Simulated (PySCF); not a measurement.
# PdF₄ (-2): ligand-field states, spin distribution, part 2 of 2

PySCF 2.14.0. Atoms count from 0. Earlier steps stand in the parts before.

### Step 7. Spin distribution: unrestricted DFT, spin states

Job settings and geometry (Å):

```
{"job": {"kind": "spin", "xc": "PBE0"}, "charge": -2, "metal": "Pd", "open_shell": "d8"}
Pd     0.000000     0.000000     0.000000
F      1.969513    -0.000000    -0.000000
F     -1.969513     0.000000     0.000000
F     -0.000000     1.969513     0.000000
F      0.000000    -1.969513    -0.000000
```

With the program's defaults for keys left out, this is: unrestricted DFT energies of the spin multiplicities at one geometry, beside CASSCF and NEVPT2 of the metal shell.

What it wrote:

```text
multiplicity 3
final grid: 60824 points
cycle   1  E = -5443.7123139087  dE = -5.620e-02  |g| = 1.581e-01  |ddm| = 4.828e-01
cycle   2  E = -5443.6963802960  dE =  1.593e-02  |g| = 2.851e-01  |ddm| = 2.758e-01
cycle   3  E = -5443.7208365096  dE = -2.446e-02  |g| = 2.713e-02  |ddm| = 1.648e-01
cycle   4  E = -5443.7209537499  dE = -1.172e-04  |g| = 1.034e-02  |ddm| = 1.819e-02
cycle   5  E = -5443.7209931879  dE = -3.944e-05  |g| = 4.952e-03  |ddm| = 9.364e-03
cycle   6  E = -5443.7210055249  dE = -1.234e-05  |g| = 4.738e-04  |ddm| = 6.899e-03
cycle   7  E = -5443.7210057449  dE = -2.199e-07  |g| = 1.029e-04  |ddm| = 9.361e-04
converged SCF energy = -5443.7210057449
multiplicity 1
final grid: 60824 points
cycle   1  E = -5443.7799974539  dE = -6.379e-02  |g| = 1.576e-01  |ddm| = 4.727e-01
cycle   2  E = -5443.7561339381  dE =  2.386e-02  |g| = 3.387e-01  |ddm| = 2.989e-01
cycle   3  E = -5443.7888097043  dE = -3.268e-02  |g| = 1.988e-02  |ddm| = 1.753e-01
cycle   4  E = -5443.7889191316  dE = -1.094e-04  |g| = 4.155e-03  |ddm| = 1.454e-02
cycle   5  E = -5443.7889269359  dE = -7.804e-06  |g| = 2.607e-03  |ddm| = 6.180e-03
cycle   6  E = -5443.7889290967  dE = -2.161e-06  |g| = 3.600e-04  |ddm| = 1.857e-03
cycle   7  E = -5443.7889291475  dE = -5.079e-08  |g| = 5.119e-05  |ddm| = 3.388e-04
converged SCF energy = -5443.7889291475
```

It took 9.9 s on 1 thread of Arm Neoverse V1, shared host; peak memory 0.5 GiB.

### Step 8. Ligand-field states: state-averaged CASSCF (basis x2c-TZVPall) in water

Job settings and geometry (Å):

```
{"job": {"kind": "lf", "basis": "x2c-TZVPall", "nevpt": true, "solvent": "water"}, "charge": -2, "metal": "Pd", "open_shell": "d8"}
Pd     0.000000     0.000000     0.000000
F      1.969513    -0.000000    -0.000000
F     -1.969513     0.000000     0.000000
F     -0.000000     1.969513     0.000000
F      0.000000    -1.969513    -0.000000
```

With the program's defaults for keys left out, this is: state-averaged CASSCF of the metal d shell, SC-NEVPT2 on the averaged canonical orbitals, state-interaction spin-orbit coupling.

What it wrote:

```text
basis functions 187, electrons 84, active (8e, 5o)
stage 1: DIIS on the effective Fock matrix, level shift 0.30
cycle   1  E = -5436.2333916346  dE = -5.436e+03  max|g| = 3.127e+00
cycle   2  E = -5439.5496314134  dE = -3.316e+00  max|g| = 1.548e+00
cycle   3  E = -5440.9186036837  dE = -1.369e+00  max|g| = 1.100e+00
cycle   4  E = -5441.2810570200  dE = -3.625e-01  max|g| = 2.099e-01
cycle   5  E = -5441.3013354986  dE = -2.028e-02  max|g| = 3.732e-02
cycle   6  E = -5441.3026504474  dE = -1.315e-03  max|g| = 1.406e-02
cycle   7  E = -5441.3028109308  dE = -1.605e-04  max|g| = 4.187e-03
cycle   8  E = -5441.3028767813  dE = -6.585e-05  max|g| = 2.738e-03
cycle   9  E = -5441.3028914297  dE = -1.465e-05  max|g| = 1.421e-03
cycle  10  E = -5441.3028940670  dE = -2.637e-06  max|g| = 6.843e-04
cycle  11  E = -5441.3028947596  dE = -6.926e-07  max|g| = 3.212e-04
cycle  12  E = -5441.3028948962  dE = -1.365e-07  max|g| = 1.634e-04
cycle  13  E = -5441.3028949331  dE = -3.687e-08  max|g| = 7.613e-05
cycle  14  E = -5441.3028949430  dE = -9.921e-09  max|g| = 3.142e-05
cycle  15  E = -5441.3028949459  dE = -2.920e-09  max|g| = 1.596e-05
cycle  16  E = -5441.3028949468  dE = -8.831e-10  max|g| = 1.075e-05
cycle  17  E = -5441.3028949471  dE = -3.274e-10  max|g| = 7.209e-06
converged average energy = -5441.3028949471

 mult deg   label        CASSCF/cm-1   NEVPT2/cm-1
   1   1   1A1g                0.0           0.0
   3   2   3Eg              8411.3       14252.1
   3   1   3A2g            10131.4       14474.3
   3   1   3B1g             7890.9       14916.7
   1   1   1A2g            17895.5       21301.9
   1   1   1B1g            19427.8       24476.9
   1   2   1Eg             20571.4       24538.3
   3   2   3Eg             27274.6       36204.8
   3   1   3B2g            27496.4       37273.9
   3   1   3A2g            35364.9       43521.9
   1   1   1A1g            37397.0       44240.9
   1   1   1B2g            38033.6       46207.5
   1   2   1Eg             41332.6       48186.7
   3   2   3Eg             42902.3       50523.9
   1   1   1B1g            47205.6       54121.4
   1   1   1B2g            48208.7       55248.4
   1   2   1Eg             50199.5       57866.6
   1   1   1A1g            50822.7       58627.8
   1   1   1A1g            70313.4       73466.3

spin-orbit levels / cm-1
      0.00  x1  1A1g 0.98
  12881.85  x1  3Eg 0.72 3A2g 0.27
  13266.50  x2  3Eg 0.58 3B1g 0.25 3A2g 0.17
  13391.11  x1  3Eg 0.98
  13539.31  x1  3B1g 0.53 3Eg 0.46
  14785.63  x2  3A2g 0.65 3B1g 0.32
  15223.48  x1  3Eg 0.97
  15637.61  x1  3A2g 0.70 3Eg 0.26
  16238.91  x2  3Eg 0.41 3B1g 0.41 3A2g 0.17
  17132.77  x1  3Eg 0.53 3B1g 0.46
  21794.21  x1  1A2g 0.98
  24890.14  x1  1B1g 0.96
  24920.17  x2  1Eg 0.96
  35345.59  x1  3Eg 0.59 3B2g 0.40
  35669.69  x2  3Eg 0.64 3B2g 0.33
  35834.02  x1  3Eg 0.94 3A2g 0.03
  36303.79  x1  3Eg 0.99
  36914.92  x1  3Eg 0.98
  38530.48  x2  3B2g 0.65 3Eg 0.32
  39413.80  x1  3B2g 0.59 3Eg 0.39
  43752.15  x2  3A2g 0.92 1Eg 0.04
  43901.41  x1  3A2g 0.93 1A1g 0.03
  44910.80  x1  1A1g 0.93
  45808.93  x1  1B2g 0.79 3Eg 0.19
  48931.38  x2  1Eg 0.93 3A2g 0.04
  50007.52  x1  3Eg 0.93 1B1g 0.06
  51027.93  x2  3Eg 0.97
  51064.68  x1  3Eg 0.77 1B2g 0.19 1B2g 0.04
  51378.45  x1  3Eg 0.95
  51582.94  x1  3Eg 1.00
```

Wall time 12 s (1 thread of Arm Neoverse V1, shared host); peak memory 0.61 GiB.

Warnings kept with the result: strongly covalent, metal-shell active space is small for this complex.

In short:

```csv
quantity,value
spin-orbit constant ζ,1426 cm⁻¹
```

Powder susceptibility:

```csv
T (K),χT (cm³ K/mol),μ(eff)
2,0.000,0.03
20,0.001,0.10
100,0.007,0.23
300,0.020,0.40
```

### Step 9. Ligand-field states: state-averaged CASSCF (avg hs) in water

Job settings and geometry (Å):

```
{"job": {"kind": "lf", "basis": {"metal": "x2c-TZVPall", "ligand": "x2c-SVPall"}, "nevpt": true, "solvent": "water", "avg": "hs"}, "charge": -2, "metal": "Pd", "open_shell": "d8"}
Pd     0.000000     0.000000     0.000000
F      1.969513    -0.000000    -0.000000
F     -1.969513     0.000000     0.000000
F     -0.000000     1.969513     0.000000
F      0.000000    -1.969513    -0.000000
```

Method: state-averaged CASSCF of the metal d shell, SC-NEVPT2 on the averaged canonical orbitals, state-interaction spin-orbit coupling.

What it wrote:

```text
basis functions 119, electrons 84, active (8e, 5o)
stage 1: DIIS on the effective Fock matrix, level shift 0.30
cycle   1  E = -5435.9169098229  dE = -5.436e+03  max|g| = 3.122e+00
cycle   2  E = -5439.1400604341  dE = -3.223e+00  max|g| = 1.593e+00
cycle   3  E = -5440.4579309922  dE = -1.318e+00  max|g| = 1.059e+00
cycle   4  E = -5440.7917447089  dE = -3.338e-01  max|g| = 2.054e-01
cycle   5  E = -5440.8106759731  dE = -1.893e-02  max|g| = 3.908e-02
cycle   6  E = -5440.8120155149  dE = -1.340e-03  max|g| = 1.465e-02
cycle   7  E = -5440.8121533011  dE = -1.378e-04  max|g| = 4.320e-03
cycle   8  E = -5440.8122259340  dE = -7.263e-05  max|g| = 2.677e-03
cycle   9  E = -5440.8122460412  dE = -2.011e-05  max|g| = 1.559e-03
cycle  10  E = -5440.8122484846  dE = -2.443e-06  max|g| = 7.336e-04
cycle  11  E = -5440.8122491503  dE = -6.657e-07  max|g| = 3.409e-04
cycle  12  E = -5440.8122493207  dE = -1.704e-07  max|g| = 1.694e-04
cycle  13  E = -5440.8122493840  dE = -6.326e-08  max|g| = 8.862e-05
cycle  14  E = -5440.8122493948  dE = -1.079e-08  max|g| = 4.224e-05
cycle  15  E = -5440.8122493979  dE = -3.108e-09  max|g| = 2.000e-05
cycle  16  E = -5440.8122494003  dE = -2.375e-09  max|g| = 1.390e-05
cycle  17  E = -5440.8122494008  dE = -4.857e-10  max|g| = 7.442e-06
converged average energy = -5440.8122494008

 mult deg   label        CASSCF/cm-1   NEVPT2/cm-1
   1   1   1A1g                0.0           0.0
   3   2   3Eg              8854.8       14926.3
   3   1   3A2g            10452.8       15005.0
   3   1   3B1g             8611.3       15860.9
   1   1   1A2g            18270.3       21873.2
   1   2   1Eg             21126.8       25299.7
   1   1   1B1g            20186.4       25517.4
   3   2   3Eg             28231.5       37608.7
   3   1   3B2g            28710.2       38968.7
   3   1   3A2g            36488.7       45105.2
   1   1   1A1g            38262.9       45525.7
   1   1   1B2g            39236.3       47863.9
   1   2   1Eg             42327.9       49616.0
   3   2   3Eg             44295.6       52440.8
   1   1   1B1g            48383.0       55778.6
   1   1   1B2g            49451.4       56925.9
   1   2   1Eg             51694.6       59852.3
   1   1   1A1g            52410.1       60691.8
   1   1   1A1g            71754.7       75390.4

spin-orbit levels / cm-1
      0.00  x1  1A1g 0.98
  13507.88  x1  3Eg 0.70 3A2g 0.29
  13966.72  x2  3Eg 0.58 3A2g 0.23 3B1g 0.19
  14053.54  x1  3Eg 0.98
  14351.43  x1  3B1g 0.50 3Eg 0.50
  15442.99  x2  3A2g 0.65 3B1g 0.29 3Eg 0.04
  15902.43  x1  3Eg 0.97
  16194.34  x1  3A2g 0.68 3Eg 0.28
  17006.77  x2  3B1g 0.49 3Eg 0.37 3A2g 0.12
  17928.00  x1  3B1g 0.50 3Eg 0.50
  22361.04  x1  1A2g 0.98
  25683.34  x2  1Eg 0.96
  25920.81  x1  1B1g 0.96
  36860.78  x1  3Eg 0.63 3B2g 0.36
  37160.34  x2  3Eg 0.69 3B2g 0.29
  37231.40  x1  3Eg 0.94
  37694.43  x1  3Eg 0.99
  38310.93  x1  3Eg 0.98
  40115.18  x2  3B2g 0.69 3Eg 0.28
  40978.08  x1  3B2g 0.62 3Eg 0.36
  45320.09  x2  3A2g 0.93 1Eg 0.04
  45458.54  x1  3A2g 0.90 1A1g 0.06
  46208.14  x1  1A1g 0.90 3A2g 0.04 3Eg 0.03
  47510.10  x1  1B2g 0.80 3Eg 0.18
  50366.03  x2  1Eg 0.94 3A2g 0.04
  51887.96  x1  3Eg 0.92 1B1g 0.07
  52906.95  x1  3Eg 0.78 1B2g 0.17 1B2g 0.04
  52925.16  x2  3Eg 0.97
  53282.18  x1  3Eg 0.95
  53494.77  x1  3Eg 1.00
```

Wall time 5.3 s (1 thread of Arm Neoverse V1, shared host); peak memory 0.5 GiB.

Warnings kept with the result: strongly covalent, metal-shell active space is small for this complex.

Key values:

```csv
quantity,value
spin-orbit constant ζ,1430 cm⁻¹
```

Powder susceptibility:

```csv
T (K),χT (cm³ K/mol),μ(eff)
2,0.000,0.03
20,0.001,0.10
100,0.007,0.23
300,0.020,0.40
```

### Step 10. The runs side by side

From the NEVPT2 states (cm⁻¹; the spread is that of the fitted one-electron ligand-field levels):

```csv
step,setting,ground state,next state,orbital spread,Racah B,ζ,"μ(eff), 300 K"
3,as given,1A1g,3Eg at 15207,31874,899,1425,0.39
8,basis x2c-TZVPall,1A1g,3Eg at 14252,30438,893,1426,0.40
9,avg hs,1A1g,3Eg at 14926,31590,902,1430,0.40
```

### Step 11. What came out

This closing draws on all 2 parts.

| quantity | value |
| --- | --- |
| point group | D4h |
| rotational constants (main isotopes) | 3.43, 3.43, 1.71 GHz |
| spin-orbit constant ζ (step 3, state-averaged CASSCF in water) | 1425 cm⁻¹ |
| ground multiplicity, μ(eff) at 300 K (step 3, 4 donors at 1.97 Å) | 1, 0.39 μB |
| ground multiplicity, μ(eff) at 300 K (step 8, 4 donors at 1.97 Å) | 1, 0.40 μB |
| ground multiplicity, μ(eff) at 300 K (step 9, 4 donors at 1.97 Å) | 1, 0.40 μB |

**Reading.** The optimisation took 4 steps and gained 0.150 eV; among the close pairs (by a distance rule), Pd0–F4 changed most, from 2.058 to 1.970 Å. No frequency check was run at this level, so the end point may be a saddle. In step 3, χT goes from 0.00 at 2 K to 0.02 cm³ K/mol at 300 K: the ground level is non-magnetic, and only a small temperature-independent term remains. The bonding is strongly covalent, and an active space of the metal's shell alone is small for it, so these values are rough.
